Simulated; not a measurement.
**K3Si2: one candidate structure**

Aim: relax K3Si2 from this start, anti-tetradymite type (R-3m, No. 166), and see where it ends.

Method: DFT PBE, scalar-relativistic, plane waves, PAW.

## Step 1: The structure to begin with

The structure is trigonal, space group R-3m (No. 166). The conventional cell has a = 4.133 Å, b = 4.133 Å, c = 28.737 Å, α = 90.00°, β = 90.00°, γ = 120.00°. Around K (site symmetry -3m) lie 6 Si at 3.06 Å. K (site symmetry 3m) is surrounded by 3 Si at 2.90 Å. Around Si (site symmetry 3m) lie 6 K at 2.90 to 3.06 Å.

As a file:

```cif
data_structure
_symmetry_space_group_name_H-M 'R-3m:H'
_symmetry_Int_Tables_number 166
_cell_length_a 4.1329
_cell_length_b 4.1329
_cell_length_c 28.7373
_cell_angle_alpha 90.000
_cell_angle_beta 90.000
_cell_angle_gamma 120.000
_cell_volume 425.10
loop_
_atom_site_label
_atom_site_type_symbol
_atom_site_symmetry_multiplicity
_atom_site_Wyckoff_symbol
_atom_site_fract_x
_atom_site_fract_y
_atom_site_fract_z
_atom_site_occupancy
K1 K 3 a 0.00000 0.00000 0.00000 1
K2 K 6 c 0.00000 0.00000 0.20950 1
Si1 Si 6 c 0.33333 0.66667 0.06667 1
```

## Step 2: Probe: one point at the start

Contents of input.yaml:

```yaml
crystal:
  lattice:
    - [2.066462685, 1.1930727874, 9.5791027695]
    - [-2.066462685, 1.1930727874, 9.5791027695]
    - [0.0, -2.3861455748, 9.5791027695]
  atoms:
    - { symbol: K, position: [0.0, 0.0, 0.0] }
    - { symbol: K, position: [0.2095, 0.2095, 0.2095] }
    - { symbol: K, position: [0.7905, 0.7905, 0.7905] }
    - { symbol: Si, position: [0.4, 0.4, 0.4] }
    - { symbol: Si, position: [0.6, 0.6, 0.6] }
basis:
  ecutwfc: 420
kpoints:
  mp_grid: { grid: [6, 6, 6] }
hamiltonian:
  xc: pbe
scf:
  occupations: { method: gaussian, width: 0.1 }
  lower_state_search: "off"
output:
  forces: true
  stress: true
  eigenvalues: true
```

On the command line:

```sh
$ dft run input.yaml --threads 1 --pin off --max-ram 2560MiB --backend cpu --events-out ev --progress --plain --runs-dir out
```

The program printed (excerpt; [...] marks lines left out):

```text
Warning: RAYON_NUM_THREADS=1 ignored (pool sized by the plan → 1); use --threads N
[...]
Pseudopotentials: kind: paw
Pseudopotential: K, paw, valence charge 9, recommended cutoff 420 eV (normal), K.paw
Pseudopotential: Si, paw, valence charge 4, recommended cutoff 420 eV (normal), Si.paw
Functional definition: PBE
[...]
Crystal: 5 atoms, lattice volume = 141.700 Å³
Basis set: ecut = 420 eV, 2757 PW (Γ), FFT grids on a1−a3, a2−a3, a3, exchange–correlation on 60×60×144 points (8 copies of the dense FFT grid, shifted against one another)
Bands: 23, of which v1, the nominal top of the filled ones, is band 18 counted from 1 (17 counted from 0)
Symmetry: 12 space group operations
[...]
SCF converged after 8 iterations
Free energy (F): -5879.269839 eV
[...]
E sigma→0 (E₀):  -5879.247123 eV
Entropy (-TS):   -0.045432 eV (-9.086 meV/atom)
Fermi energy:    5.319116 eV
[...]
--- Forces (eV/Å), atoms counted from 1 ---
  atom   1  K     -0.00000000     0.00000000     0.00000000
  atom   2  K      0.00000000    -0.00000000    -1.20266482
  atom   3  K      0.00000000     0.00000000     1.20266482
  atom   4  Si     0.00000000     0.00000000    -0.25084095
  atom   5  Si     0.00000000    -0.00000000     0.25084095
[...]
--- Stress (GPa, compression-positive) ---
        9.040772       0.000000       0.000000
        0.000000       9.040772       0.000000
        0.000000       0.000000      11.595907
  P = ⅓ Tr σ = 9.8925 GPa (98.925 kbar)
--- Band table (eV; the first three rows and the last of 32) ---
[... band rows left out ...]
[...]
```

It took 8.2 s on 1 thread of Arm Neoverse V1, shared host; peak memory 0.39 GiB.

From the probe: pressure 9.9 GPa, largest force 1.20 eV/Å, gap on this mesh none (metal). With stress or forces this large, a rough relaxation on a coarse mesh goes ahead of the careful one.

(Part 1 of 3 ends here.)
